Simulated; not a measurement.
Born–Oppenheimer molecular dynamics of a periodic cell of 27 atoms, Rb₃Al₄Si₄O₁₆ (host RbAlSiO4, host structure Pna2_1, one Rb atom removed), cell charge -1. It goes on from the last frame of an earlier run, with new velocities.

Computed with DFT PBE, scalar-relativistic, plane waves, PAW. Settings: accuracy low, cutoff 420 eV, k mesh 1x1x2, fermi-dirac smearing 0.05 eV, no spin polarisation.

| Quantity | Value |
| --- | --- |
| ensemble | NVT, Nosé–Hoover chain |
| time step | 1 fs |
| steps asked | 190 |
| set temperature | 1120 K |
| thermostat | time constant 5 fs, chain length 1 |
| seed | 48844 |

Frames 1 fs apart, positions in Å.

Velocities at 90.0 fs (Å/ps):

```
Rb 1.52 4.74 -6.12
Rb -3.71 -4.87 -0.65
Rb -2.37 -4.54 -2.36
Al 7.11 5.26 6.50
Al 2.23 5.51 -8.14
Al 5.58 -1.64 11.29
Al -0.41 4.34 -0.28
Si 0.15 3.17 0.64
Si 7.87 8.61 -1.36
Si 5.21 -2.73 1.58
Si 1.44 2.72 0.80
O -11.67 2.16 0.64
O -5.60 3.90 -5.31
O -11.22 -1.48 4.70
O -6.09 -6.86 -5.37
O 5.09 -1.50 -9.29
O -10.43 -5.41 8.87
O 7.60 8.10 1.84
O 4.74 -3.57 9.89
O 1.56 1.93 -8.88
O -8.37 -11.55 7.19
O -0.99 -3.80 11.18
O 7.30 -1.28 3.45
O -3.06 -2.57 7.13
O -3.61 4.08 0.67
O 6.40 -5.45 4.78
O 2.45 4.90 -1.40
```

```xyz
27
Lattice="8.9084 0.0000 0.0000 0.0000 9.3433 0.0000 0.0000 0.0000 5.3799" Properties=species:S:1:pos:R:3 time_fs=90.0 energy_less_start_eV=1.281 T=880
Rb -0.425 2.605 2.741
Rb 8.974 6.465 5.391
Rb 4.664 7.834 4.982
Al 7.533 1.145 -0.031
Al 1.529 8.191 2.606
Al 5.956 5.674 2.950
Al 3.019 3.368 0.249
Si 6.141 4.215 0.299
Si 2.692 5.050 2.899
Si 7.154 8.715 2.755
Si 1.795 0.656 -0.158
O 6.862 2.748 0.170
O 2.068 6.625 2.876
O 6.196 7.380 2.582
O 2.721 1.760 0.504
O 6.891 4.850 1.654
O 2.337 4.159 4.255
O 6.729 0.357 4.026
O 2.066 8.728 0.972
O 6.622 5.357 4.484
O 2.257 4.029 1.665
O 6.957 9.628 1.373
O 2.169 0.111 3.663
O 0.310 1.178 -0.399
O 8.793 8.076 2.815
O 4.223 5.637 2.711
O 4.501 4.346 0.375
27
Lattice="8.9084 0.0000 0.0000 0.0000 9.3433 0.0000 0.0000 0.0000 5.3799" Properties=species:S:1:pos:R:3 time_fs=91.0 energy_less_start_eV=1.255 T=848
Rb -0.424 2.609 2.735
Rb 8.970 6.461 5.390
Rb 4.662 7.829 4.979
Al 7.539 1.150 -0.024
Al 1.531 8.197 2.598
Al 5.962 5.673 2.961
Al 3.019 3.373 0.248
Si 6.141 4.219 0.300
Si 2.700 5.059 2.897
Si 7.159 8.712 2.756
Si 1.796 0.658 -0.157
O 6.851 2.750 0.171
O 2.062 6.628 2.870
O 6.185 7.379 2.587
O 2.715 1.753 0.499
O 6.896 4.848 1.645
O 2.326 4.154 4.263
O 6.736 0.365 4.027
O 2.070 8.724 0.981
O 6.623 5.358 4.476
O 2.248 4.018 1.673
O 6.956 9.624 1.384
O 2.177 0.110 3.667
O 0.307 1.176 -0.392
O 8.788 8.080 2.816
O 4.230 5.631 2.716
O 4.504 4.351 0.374
27
Lattice="8.9084 0.0000 0.0000 0.0000 9.3433 0.0000 0.0000 0.0000 5.3799" Properties=species:S:1:pos:R:3 time_fs=92.0 energy_less_start_eV=1.223 T=834
Rb -0.422 2.614 2.729
Rb 8.966 6.456 5.390
Rb 4.660 7.825 4.977
Al 7.545 1.155 -0.018
Al 1.535 8.203 2.590
Al 5.966 5.671 2.970
Al 3.019 3.378 0.248
Si 6.141 4.223 0.300
Si 2.708 5.067 2.896
Si 7.165 8.709 2.757
Si 1.798 0.658 -0.157
O 6.839 2.753 0.171
O 2.056 6.629 2.866
O 6.175 7.379 2.592
O 2.710 1.746 0.493
O 6.900 4.847 1.636
O 2.315 4.150 4.270
O 6.744 0.372 4.028
O 2.073 8.721 0.989
O 6.625 5.358 4.469
O 2.239 4.008 1.681
O 6.956 9.620 1.396
O 2.184 0.108 3.672
O 0.303 1.174 -0.384
O 8.780 8.085 2.817
O 4.237 5.625 2.722
O 4.508 4.354 0.372
27
Lattice="8.9084 0.0000 0.0000 0.0000 9.3433 0.0000 0.0000 0.0000 5.3799" Properties=species:S:1:pos:R:3 time_fs=93.0 energy_less_start_eV=1.184 T=840
Rb -0.420 2.619 2.723
Rb 8.963 6.451 5.389
Rb 4.657 7.821 4.975
Al 7.551 1.159 -0.011
Al 1.538 8.210 2.581
Al 5.971 5.670 2.978
Al 3.019 3.385 0.249
Si 6.142 4.227 0.301
Si 2.716 5.075 2.894
Si 7.171 8.705 2.758
Si 1.801 0.658 -0.157
O 6.828 2.755 0.170
O 2.050 6.628 2.862
O 6.165 7.380 2.597
O 2.706 1.739 0.487
O 6.904 4.845 1.628
O 2.304 4.146 4.276
O 6.752 0.378 4.028
O 2.076 8.719 0.996
O 6.627 5.357 4.464
O 2.230 4.000 1.691
O 6.956 9.616 1.408
O 2.192 0.107 3.678
O 0.298 1.172 -0.376
O 8.770 8.091 2.818
O 4.244 5.618 2.728
O 4.514 4.356 0.369
27
Lattice="8.9084 0.0000 0.0000 0.0000 9.3433 0.0000 0.0000 0.0000 5.3799" Properties=species:S:1:pos:R:3 time_fs=94.0 energy_less_start_eV=1.140 T=864
Rb -0.419 2.624 2.717
Rb 8.960 6.447 5.388
Rb 4.655 7.816 4.973
Al 7.555 1.163 -0.004
Al 1.543 8.218 2.573
Al 5.976 5.669 2.986
Al 3.019 3.393 0.250
Si 6.142 4.232 0.302
Si 2.724 5.084 2.893
Si 7.177 8.702 2.758
Si 1.804 0.655 -0.157
O 6.817 2.758 0.169
O 2.044 6.626 2.858
O 6.157 7.382 2.603
O 2.703 1.733 0.481
O 6.907 4.843 1.620
O 2.293 4.144 4.280
O 6.760 0.383 4.027
O 2.078 8.716 1.002
O 6.629 5.355 4.460
O 2.221 3.992 1.701
O 6.957 9.611 1.419
O 2.199 0.106 3.686
O 0.293 1.171 -0.367
O 8.758 8.097 2.819
O 4.251 5.610 2.735
O 4.520 4.358 0.367
27
Lattice="8.9084 0.0000 0.0000 0.0000 9.3433 0.0000 0.0000 0.0000 5.3799" Properties=species:S:1:pos:R:3 time_fs=95.0 energy_less_start_eV=1.095 T=905
Rb -0.417 2.629 2.711
Rb 8.956 6.442 5.388
Rb 4.652 7.812 4.971
Al 7.559 1.167 0.004
Al 1.547 8.226 2.564
Al 5.980 5.668 2.991
Al 3.020 3.401 0.251
Si 6.142 4.237 0.303
Si 2.731 5.092 2.891
Si 7.183 8.698 2.759
Si 1.806 0.652 -0.157
O 6.806 2.760 0.167
O 2.038 6.622 2.855
O 6.148 7.386 2.609
O 2.701 1.728 0.475
O 6.910 4.842 1.613
O 2.282 4.143 4.282
O 6.768 0.387 4.025
O 2.079 8.715 1.007
O 6.631 5.352 4.457
O 2.211 3.986 1.712
O 6.958 9.607 1.431
O 2.207 0.105 3.694
O 0.288 1.170 -0.358
O 8.743 8.103 2.821
O 4.259 5.601 2.742
O 4.527 4.358 0.363
27
Lattice="8.9084 0.0000 0.0000 0.0000 9.3433 0.0000 0.0000 0.0000 5.3799" Properties=species:S:1:pos:R:3 time_fs=96.0 energy_less_start_eV=1.050 T=961
Rb -0.415 2.634 2.705
Rb 8.953 6.437 5.387
Rb 4.649 7.808 4.969
Al 7.562 1.171 0.012
Al 1.552 8.235 2.556
Al 5.984 5.667 2.995
Al 3.020 3.410 0.253
Si 6.143 4.242 0.303
Si 2.738 5.099 2.889
Si 7.189 8.694 2.759
Si 1.809 0.646 -0.157
O 6.795 2.763 0.165
O 2.031 6.616 2.852
O 6.141 7.390 2.616
O 2.701 1.723 0.469
O 6.912 4.841 1.607
O 2.270 4.144 4.284
O 6.777 0.390 4.023
O 2.080 8.714 1.010
O 6.634 5.347 4.457
O 2.201 3.981 1.724
O 6.960 9.603 1.443
O 2.215 0.104 3.703
O 0.283 1.170 -0.348
O 8.728 8.110 2.822
O 4.268 5.592 2.751
O 4.535 4.358 0.360
27
Lattice="8.9084 0.0000 0.0000 0.0000 9.3433 0.0000 0.0000 0.0000 5.3799" Properties=species:S:1:pos:R:3 time_fs=97.0 energy_less_start_eV=1.012 T=1030
Rb -0.413 2.639 2.698
Rb 8.949 6.432 5.387
Rb 4.647 7.803 4.967
Al 7.563 1.175 0.020
Al 1.557 8.244 2.548
Al 5.988 5.667 2.998
Al 3.021 3.419 0.255
Si 6.144 4.248 0.304
Si 2.745 5.107 2.887
Si 7.195 8.690 2.759
Si 1.812 0.639 -0.158
O 6.784 2.765 0.162
O 2.025 6.609 2.849
O 6.133 7.396 2.623
O 2.702 1.721 0.463
O 6.914 4.840 1.601
O 2.258 4.145 4.284
O 6.786 0.393 4.020
O 2.080 8.713 1.011
O 6.638 5.341 4.458
O 2.191 3.977 1.737
O 6.963 9.600 1.454
O 2.223 0.103 3.713
O 0.278 1.169 -0.337
O 8.711 8.118 2.824
O 4.276 5.581 2.760
O 4.544 4.357 0.356
```

Of the whole run (190 fs, mean temperature of the second half 1116 K): The conserved energy stayed within 0.36 meV per atom of its start (net change 0.22 meV per atom), so the integration is sound. A run of 0.19 ps of so small a system gives no equilibrium averages. Limits of this set-up: coarse k mesh, low accuracy level, charged cell in a uniform background, uncorrected.

Time of the run: 13 min on 1 thread of Arm Neoverse V1 (shared host), peak memory 0.69 GiB.
